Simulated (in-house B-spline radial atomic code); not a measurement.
# O⁺: excited configurations

Wanted: excitation energies of O⁺ as differences of total energies (ΔSCF).

The numbers are computed with in-house B-spline radial atomic code version 1 (Dirac-Hartree-Fock, average of configuration, Fermi nucleus, basis-set limit), except any that are marked as measured or tabulated.

## (1) The system

- element: oxygen (Z = 8)
- charge: +1
- electrons: 7
- configuration: [He] 2s2 2p3
- Hamiltonian: Dirac-Coulomb
- nucleus: Fermi, rms radius 2.699 fm

The outer shells:

[He] 2s2 2p3
```
[He] core
2s [↑↓]
2p [↑ ][↑ ][↑ ]
```

The boxes draw the filling by Hund's rule, which heavy ions in jj coupling don't follow; these runs average over all states of the configuration.

Settings, as recorded:

```ini
Z = 8
electrons = 7.0
configuration = [He] 2s2 2p3
hamiltonian = dirac
method = hf
spin_polarised = False
nucleus = fermi
rms_radius = 2.6991
mass_number = 16
atomic_mass = 15.99491461926
speed_of_light = 137.035999084
```

From the earlier run of the reference: total energy -74.289501 hartree. Levels, eight at most:

| orbital | occupation | energy (eV) | <r> (bohr) |
| --- | --- | --- | --- |
| 1s1/2 | 2 | -582.28 | 0.1982 |
| 2s1/2 | 2 | -49.487 | 1.086 |
| 2p1/2 | 1 | -33.877 | 1.096 |
| 2p3/2 | 2 | -33.834 | 1.097 |

## (2) [He] 2s1 2p3 3p1

The settings differ from step 1 so:

```diff
@@ -2,3 +2,3 @@
 electrons = 7.0
-configuration = [He] 2s2 2p3
+configuration = [He] 2s1 2p3 3p1
 hamiltonian = dirac
```

From the run's result record (rounded, not every field):

```text
status: converged
scf [iteration, energy, orbital gradient]:
  - [1, -70.2844025659, 0.188]
  - [2, -72.6119550088, 0.0555]
  - [3, -72.8210201704, 0.0212]
  - [4, -72.8516452367, 0.00822]
  - [5, -72.8576652737, 0.00206]
  - [6, -72.8577792774, 0.00015]
  - [7, -72.8577798708, 3.21e-06]
  - [8, -72.8577798715, 2.28e-07]
energy [hartree]: {"total": -72.8577798716, "kinetic": 72.9661231669, "nuclear": -167.225941093, "coulomb": 27.3281596469, "exact_exchange": -5.9261215926}
breit [hartree]: {"gaunt": 0.007556827, "retardation": -0.0002859936, "frequency_dependence": -7.900842e-07}
qed [hartree]: {"self_energy": 0.00490668, "uehling": -0.0002395775, "wichmann_kroll": 1.460649e-07}
recoil [hartree]: 0.00229862
total_with_corrections [hartree]: -72.8435439603
orbitals [hartree, bohr; first row names the columns]:
  - ["name", "occ", "eps", "<r>"]
  - ["1s1/2", 2.0, -21.950636, 0.19846]
  - ["2s1/2", 1.0, -2.2966856, 1.03]
  - ["2p1/2", 1.0, -1.6440501, 1.0016]
  - ["2p3/2", 2.0, -1.6422362, 1.0025]
  - ["3p1/2", 0.33333, -0.32935165, 4.2147]
  - ["3p3/2", 0.66667, -0.32921639, 4.2167]
sum_r [bohr^k]: {"-1": 20.90324, "1": 8.649468, "2": 25.2649}
energy_minus_base [hartree]: 1.43172092
energy_minus_base_with_corrections [hartree]: 1.43136698
```

It took 0.64 s on 1 thread, shared host.

energy_minus_base is the energy less that of the reference run.

Radial density 4πr²n(r) and radial functions P(r) = rR(r):

| r (bohr) | 4πr²n | 2s1/2 | 2p3/2 | 3p3/2 |
| --- | --- | --- | --- | --- |
| 0.0132 | 0.5468 | 0.1296 | 0.0029 | 0.0007 |
| 0.0191 | 1.041 | 0.1786 | 0.0060 | 0.0014 |
| 0.0276 | 1.896 | 0.2404 | 0.0122 | 0.0028 |
| 0.0399 | 3.256 | 0.3132 | 0.0242 | 0.0056 |
| 0.0578 | 5.145 | 0.3886 | 0.0475 | 0.0111 |
| 0.0836 | 7.176 | 0.4450 | 0.0901 | 0.0210 |
| 0.121 | 8.414 | 0.4456 | 0.1648 | 0.0383 |
| 0.175 | 7.767 | 0.3389 | 0.2855 | 0.0662 |
| 0.253 | 5.382 | 0.0799 | 0.4609 | 0.1061 |
| 0.367 | 3.321 | -0.3293 | 0.6793 | 0.1535 |
| 0.531 | 3.282 | -0.7666 | 0.8792 | 0.1897 |
| 0.768 | 3.855 | -1.0171 | 0.9597 | 0.1804 |
| 1.11 | 2.937 | -0.9150 | 0.8351 | 0.0860 |
| 1.61 | 1.149 | -0.5389 | 0.5312 | -0.1134 |
| 2.33 | 0.3119 | -0.1865 | 0.2175 | -0.3679 |
| 3.37 | 0.2902 | -0.0315 | 0.0438 | -0.5323 |
| 4.87 | 0.2087 | -0.0021 | -0.0009 | -0.4568 |
| 7.05 | 0.04523 | -0.0001 | -0.0026 | -0.2127 |
| 10.2 | 0.001892 | 0.0000 | -0.0006 | -0.0435 |
| 14.8 | 7.351e-06 | 0.0000 | 0.0000 | -0.0027 |

On the record's full grid the radial density has clear maxima near r = 0.12, 0.77, 3.4 bohr.

X-ray form factor of the spherical density:

| sinθ/λ (1/Å) | f (electrons) |
| --- | --- |
| 0 | 7.000 |
| 0.1 | 5.835 |
| 0.2 | 4.734 |
| 0.3 | 3.794 |
| 0.4 | 2.972 |
| 0.6 | 2.001 |
| 0.8 | 1.597 |
| 1 | 1.381 |
| 1.4 | 1.056 |
| 1.8 | 0.777 |
| 2.5 | 0.433 |
| 4 | 0.132 |
| 6 | 0.036 |

## (3) [He] 2s2 2p2 6g1

The settings differ from step 2 so:

```diff
@@ -2,3 +2,3 @@
 electrons = 7.0
-configuration = [He] 2s1 2p3 3p1
+configuration = [He] 2s2 2p2 6g1
 hamiltonian = dirac
```

Results of the run:

```text
status: converged
scf [iteration, energy, orbital gradient]:
  - [1, -70.8276951069, 0.238]
  - [2, -73.0863943637, 0.0546]
  - [3, -73.1461647878, 0.0237]
  - [4, -73.1577317524, 0.0104]
  - [5, -73.1605029068, 0.00124]
  - [6, -73.1605578396, 0.000187]
  - [7, -73.1605584134, 1.55e-05]
  - [8, -73.1605584175, 1.14e-06]
  - [9, -73.1605584176, 3.61e-08]
energy [hartree]: {"total": -73.1605584175, "kinetic": 73.2737330512, "nuclear": -166.330042739, "coulomb": 26.3987170925, "exact_exchange": -6.50296582215}
breit [hartree]: {"gaunt": 0.007539412, "retardation": -0.0002385524, "frequency_dependence": -4.56681e-07}
qed [hartree]: {"self_energy": 0.005066276, "uehling": -0.0002471307, "wichmann_kroll": 1.506676e-07}
recoil [hartree]: 0.002372139
total_with_corrections [hartree]: -73.1460665801
orbitals [hartree, bohr; first row names the columns]:
  - ["name", "occ", "eps", "<r>"]
  - ["1s1/2", 2.0, -22.234548, 0.19799]
  - ["2s1/2", 2.0, -2.4313748, 1.0321]
  - ["2p1/2", 0.66667, -1.9398944, 0.99079]
  - ["2p3/2", 1.3333, -1.9381065, 0.99169]
  - ["6g7/2", 0.44444, -0.055556017, 22.0]
  - ["6g9/2", 0.55556, -0.055555919, 22.0]
sum_r [bohr^k]: {"-1": 20.79126, "1": 26.4426, "2": 549.5574}
energy_minus_base [hartree]: 1.12894237
energy_minus_base_with_corrections [hartree]: 1.12884436
```

Run time: 2.7 s. Hardware: 1 thread, shared host.

## (4) Configuration [He] 2s1 2p3 6s1

The settings differ from step 3 so:

```diff
@@ -2,3 +2,3 @@
 electrons = 7.0
-configuration = [He] 2s2 2p2 6g1
+configuration = [He] 2s1 2p3 6s1
 hamiltonian = dirac
```

Results of the run:

```text
status: converged
scf [iteration, energy, orbital gradient]:
  - [1, -69.9395708672, 0.189]
  - [2, -72.4714171519, 0.0433]
  - [3, -72.5795868695, 0.0178]
  - [4, -72.5989594823, 0.00735]
  - [5, -72.6031574394, 0.00214]
  - [6, -72.603293102, 0.00016]
  - [7, -72.6032934466, 0.000144]
  - [8, -72.6032934999, 6.01e-05]
  - [9, -72.6032935169, 3.04e-06]
  - [10, -72.6032935171, 1.07e-06]
  - [11, -72.6032935171, 2.14e-07]
energy [hartree]: {"total": -72.6032935171, "kinetic": 72.7116330711, "nuclear": -165.420026674, "coulomb": 26.018984968, "exact_exchange": -5.91388488213}
breit [hartree]: {"gaunt": 0.007538905, "retardation": -0.0002818442, "frequency_dependence": -7.755959e-07}
qed [hartree]: {"self_energy": 0.004909137, "uehling": -0.0002396976, "wichmann_kroll": 1.46138e-07}
recoil [hartree]: 0.002293387
total_with_corrections [hartree]: -72.5890742599
orbitals [hartree, bohr; first row names the columns]:
  - ["name", "occ", "eps", "<r>"]
  - ["1s1/2", 2.0, -22.177464, 0.19843]
  - ["2s1/2", 1.0, -2.5078811, 1.036]
  - ["2p1/2", 1.0, -1.8544112, 1.0044]
  - ["2p3/2", 2.0, -1.8525824, 1.0054]
  - ["6s1/2", 1.0, -0.075807696, 20.216]
sum_r [bohr^k]: {"-1": 20.67751, "1": 24.66365, "2": 462.1691}
energy_minus_base [hartree]: 1.68620727
energy_minus_base_with_corrections [hartree]: 1.68583668
```

Run time: 2.1 s. Hardware: 1 thread, shared host.

## (5) [He] 2s1 2p3 4s1

The settings differ from step 4 so:

```diff
@@ -2,3 +2,3 @@
 electrons = 7.0
-configuration = [He] 2s1 2p3 6s1
+configuration = [He] 2s1 2p3 4s1
 hamiltonian = dirac
```

Results of the run:

```text
status: converged
scf [iteration, energy, orbital gradient]:
  - [1, -70.0889825613, 0.189]
  - [2, -72.5840452285, 0.0503]
  - [3, -72.7018266112, 0.0208]
  - [4, -72.7222494928, 0.00843]
  - [5, -72.7268051105, 0.00236]
  - [6, -72.7269859637, 0.00049]
  - [7, -72.7269854475, 0.000485]
  - [8, -72.7269857468, 0.000337]
  - [9, -72.726986127, 2.81e-05]
  - [10, -72.7269861323, 9.99e-06]
  - [11, -72.7269861325, 3.77e-07]
  - [12, -72.7269861325, 1.68e-07]
energy [hartree]: {"total": -72.7269861325, "kinetic": 72.8354597607, "nuclear": -166.25303406, "coulomb": 26.6078273145, "exact_exchange": -5.91723914789}
breit [hartree]: {"gaunt": 0.007544163, "retardation": -0.0002821341, "frequency_dependence": -7.721943e-07}
qed [hartree]: {"self_energy": 0.004912419, "uehling": -0.0002398509, "wichmann_kroll": 1.462314e-07}
recoil [hartree]: 0.002297692
total_with_corrections [hartree]: -72.7127544689
orbitals [hartree, bohr; first row names the columns]:
  - ["name", "occ", "eps", "<r>"]
  - ["1s1/2", 2.0, -22.077243, 0.19843]
  - ["2s1/2", 1.0, -2.4064954, 1.0377]
  - ["2p1/2", 1.0, -1.7573751, 1.0061]
  - ["2p3/2", 2.0, -1.7555507, 1.007]
  - ["4s1/2", 1.0, -0.20694091, 7.6212]
sum_r [bohr^k]: {"-1": 20.78163, "1": 12.07591, "2": 70.6507}
energy_minus_base [hartree]: 1.56251466
energy_minus_base_with_corrections [hartree]: 1.56215647
```

Run time: 1 s. Hardware: 1 thread, shared host.

## (6) Run with [He] 2s2 2p2 5g1

The settings differ from step 5 so:

```diff
@@ -2,3 +2,3 @@
 electrons = 7.0
-configuration = [He] 2s1 2p3 4s1
+configuration = [He] 2s2 2p2 5g1
 hamiltonian = dirac
```

Results of the run:

```text
status: converged
scf [iteration, energy, orbital gradient]:
  - [1, -70.852139856, 0.238]
  - [2, -73.1108389108, 0.0546]
  - [3, -73.1706092849, 0.0237]
  - [4, -73.1821762387, 0.0104]
  - [5, -73.1849473899, 0.00124]
  - [6, -73.1850023227, 0.000187]
  - [7, -73.1850028965, 1.55e-05]
  - [8, -73.1850029006, 1.14e-06]
  - [9, -73.1850029006, 3.61e-08]
energy [hartree]: {"total": -73.1850029006, "kinetic": 73.2981776432, "nuclear": -166.525598847, "coulomb": 26.5453841264, "exact_exchange": -6.50296582336}
breit [hartree]: {"gaunt": 0.007539412, "retardation": -0.0002385524, "frequency_dependence": -4.56681e-07}
qed [hartree]: {"self_energy": 0.005066276, "uehling": -0.0002471307, "wichmann_kroll": 1.506676e-07}
recoil [hartree]: 0.002372977
total_with_corrections [hartree]: -73.1705102248
orbitals [hartree, bohr; first row names the columns]:
  - ["name", "occ", "eps", "<r>"]
  - ["1s1/2", 2.0, -22.210104, 0.19799]
  - ["2s1/2", 2.0, -2.4069303, 1.0321]
  - ["2p1/2", 0.66667, -1.9154499, 0.99079]
  - ["2p3/2", 1.3333, -1.913662, 0.99169]
  - ["5g7/2", 0.44444, -0.08000054, 13.75]
  - ["5g9/2", 0.55556, -0.08000037, 13.75]
sum_r [bohr^k]: {"-1": 20.8157, "1": 18.19272, "2": 211.3158}
energy_minus_base [hartree]: 1.10449789
energy_minus_base_with_corrections [hartree]: 1.10440071
```

It took 2.7 s on 1 thread, shared host.

## (7) [He] 2s1 2p3 6g1

The settings differ from step 6 so:

```diff
@@ -2,3 +2,3 @@
 electrons = 7.0
-configuration = [He] 2s2 2p2 5g1
+configuration = [He] 2s1 2p3 6g1
 hamiltonian = dirac
```

Results of the run:

```text
status: converged
scf [iteration, energy, orbital gradient]:
  - [1, -69.9124772909, 0.189]
  - [2, -72.417649361, 0.0561]
  - [3, -72.5566375503, 0.0223]
  - [4, -72.5800330946, 0.00869]
  - [5, -72.5843679462, 0.00227]
  - [6, -72.584558187, 0.000108]
  - [7, -72.584558547, 7.99e-07]
  - [8, -72.5845585471, 3.02e-08]
energy [hartree]: {"total": -72.5845585471, "kinetic": 72.6928592842, "nuclear": -165.316855147, "coulomb": 25.952278628, "exact_exchange": -5.9128413128}
breit [hartree]: {"gaunt": 0.007537295, "retardation": -0.0002817508, "frequency_dependence": -7.766091e-07}
qed [hartree]: {"self_energy": 0.00490815, "uehling": -0.0002396516, "wichmann_kroll": 1.4611e-07}
recoil [hartree]: 0.002292717
total_with_corrections [hartree]: -72.5703424187
orbitals [hartree, bohr; first row names the columns]:
  - ["name", "occ", "eps", "<r>"]
  - ["1s1/2", 2.0, -22.189187, 0.19843]
  - ["2s1/2", 1.0, -2.5193413, 1.0269]
  - ["2p1/2", 1.0, -1.8651697, 1.0039]
  - ["2p3/2", 2.0, -1.8633396, 1.0049]
  - ["6g7/2", 0.44444, -0.055556069, 22.0]
  - ["6g9/2", 0.55556, -0.05555597, 22.0]
sum_r [bohr^k]: {"-1": 20.66461, "1": 26.4371, "2": 549.6035}
energy_minus_base [hartree]: 1.70494224
energy_minus_base_with_corrections [hartree]: 1.70456852
```

It took 2.4 s on 1 thread, shared host.

## (8) Run with [He] 2s2 2p2 5p1

The settings differ from step 7 so:

```diff
@@ -2,3 +2,3 @@
 electrons = 7.0
-configuration = [He] 2s1 2p3 6g1
+configuration = [He] 2s2 2p2 5p1
 hamiltonian = dirac
```

Results of the run:

```text
status: converged
scf [iteration, energy, orbital gradient]:
  - [1, -70.8885562469, 0.238]
  - [2, -73.1723781194, 0.0477]
  - [3, -73.195752039, 0.0235]
  - [4, -73.2017757112, 0.0119]
  - [5, -73.2040675321, 0.000583]
  - [6, -73.2040956366, 9.04e-05]
  - [7, -73.2040960501, 7.15e-06]
  - [8, -73.2040960521, 1.64e-06]
  - [9, -73.2040960522, 2.48e-07]
energy [hartree]: {"total": -73.2040960522, "kinetic": 73.3172797163, "nuclear": -166.633879419, "coulomb": 26.616883277, "exact_exchange": -6.50437962607}
breit [hartree]: {"gaunt": 0.007542898, "retardation": -0.0002393804, "frequency_dependence": -4.594797e-07}
qed [hartree]: {"self_energy": 0.005065861, "uehling": -0.0002471103, "wichmann_kroll": 1.506551e-07}
recoil [hartree]: 0.002372874
total_with_corrections [hartree]: -73.1896012186
orbitals [hartree, bohr; first row names the columns]:
  - ["name", "occ", "eps", "<r>"]
  - ["1s1/2", 2.0, -22.196439, 0.198]
  - ["2s1/2", 2.0, -2.3960351, 1.0326]
  - ["2p1/2", 0.66667, -1.9048272, 0.99069]
  - ["2p3/2", 1.3333, -1.9030416, 0.99159]
  - ["5p1/2", 0.33333, -0.099385238, 14.707]
  - ["5p3/2", 0.66667, -0.099363642, 14.711]
sum_r [bohr^k]: {"-1": 20.82924, "1": 19.15327, "2": 248.2931}
energy_minus_base [hartree]: 1.08540474
energy_minus_base_with_corrections [hartree]: 1.08530972
```

Run time: 0.79 s. Hardware: 1 thread, shared host.

## (9) Run with [He] 2s1 2p3 6p1

The settings differ from step 8 so:

```diff
@@ -2,3 +2,3 @@
 electrons = 7.0
-configuration = [He] 2s2 2p2 5p1
+configuration = [He] 2s1 2p3 6p1
 hamiltonian = dirac
```

Results of the run:

```text
status: converged
scf [iteration, energy, orbital gradient]:
  - [1, -69.9342920027, 0.189]
  - [2, -72.500767146, 0.0521]
  - [3, -72.5760761939, 0.0225]
  - [4, -72.5910248325, 0.00983]
  - [5, -72.5950732275, 0.0017]
  - [6, -72.5951324479, 0.0001]
  - [7, -72.5951335912, 6.96e-06]
  - [8, -72.5951335952, 4.01e-07]
  - [9, -72.5951335952, 2.13e-08]
energy [hartree]: {"total": -72.5951335952, "kinetic": 72.7034380837, "nuclear": -165.377126656, "coulomb": 25.9924817376, "exact_exchange": -5.91392676039}
breit [hartree]: {"gaunt": 0.007539133, "retardation": -0.0002821563, "frequency_dependence": -7.779144e-07}
qed [hartree]: {"self_energy": 0.004908015, "uehling": -0.0002396448, "wichmann_kroll": 1.461058e-07}
recoil [hartree]: 0.002292752
total_with_corrections [hartree]: -72.5809161286
orbitals [hartree, bohr; first row names the columns]:
  - ["name", "occ", "eps", "<r>"]
  - ["1s1/2", 2.0, -22.181667, 0.19843]
  - ["2s1/2", 1.0, -2.5132347, 1.0272]
  - ["2p1/2", 1.0, -1.8591646, 1.004]
  - ["2p3/2", 2.0, -1.857336, 1.005]
  - ["6p1/2", 0.33333, -0.066182725, 22.237]
  - ["6p3/2", 0.66667, -0.066170251, 22.241]
sum_r [bohr^k]: {"-1": 20.67214, "1": 26.67756, "2": 559.3293}
energy_minus_base [hartree]: 1.69436719
energy_minus_base_with_corrections [hartree]: 1.69399481
```

It took 1.8 s on 1 thread, shared host.

## (10) All configurations in order

| net move | configuration | energy above the reference (eV) | with Breit, QED, recoil (eV) | largest <r> (bohr) |
| --- | --- | --- | --- | --- |
| 2p → 5p | [He] 2s2 2p2 5p1 | 29.535 | 29.533 | 14.7 |
| 2p → 5g | [He] 2s2 2p2 5g1 | 30.055 | 30.052 | 13.7 |
| 2p → 6g | [He] 2s2 2p2 6g1 | 30.720 | 30.717 | 22.0 |
| 2s → 3p | [He] 2s1 2p3 3p1 | 38.959 | 38.949 | 4.22 |
| 2s → 4s | [He] 2s1 2p3 4s1 | 42.518 | 42.508 | 7.62 |
| 2s → 6s | [He] 2s1 2p3 6s1 | 45.884 | 45.874 | 20.2 |
| 2s → 6p | [He] 2s1 2p3 6p1 | 46.106 | 46.096 | 22.2 |
| 2s → 6g | [He] 2s1 2p3 6g1 | 46.394 | 46.384 | 22.0 |

Quantum defects of the promoted electron, δ = n − ζ/√(−2ε) with ζ = 2 and ε its orbital energy in hartree:

| promotion | δ |
| --- | --- |
| 2p → 5p | 0.514 |
| 2p → 5g | 0.000 |
| 2p → 6g | 0.000 |
| 2s → 3p | 0.535 |
| 2s → 4s | 0.891 |
| 2s → 6s | 0.864 |
| 2s → 6p | 0.502 |
| 2s → 6g | 0.000 |

The lowest of them is 2p → 5p at 29.535 eV and the highest 2s → 6g at 46.394 eV. Koopmans' estimate of the ionisation threshold is 33.834 eV; 5 configurations exceed it by over 2 % and could autoionise. Of those tabulated, the defect is largest for 4s (0.89) and least for 5g (0.00): low angular momentum penetrates the core, high angular momentum stays outside it. Two partly filled shells share a symmetry and can mix in the average, which may lower the energy, for: 2p → 5p; 2s → 3p; 2s → 4s; 2s → 6s; 2s → 6p. These are averages over configurations, without correlation, not spectroscopic levels.
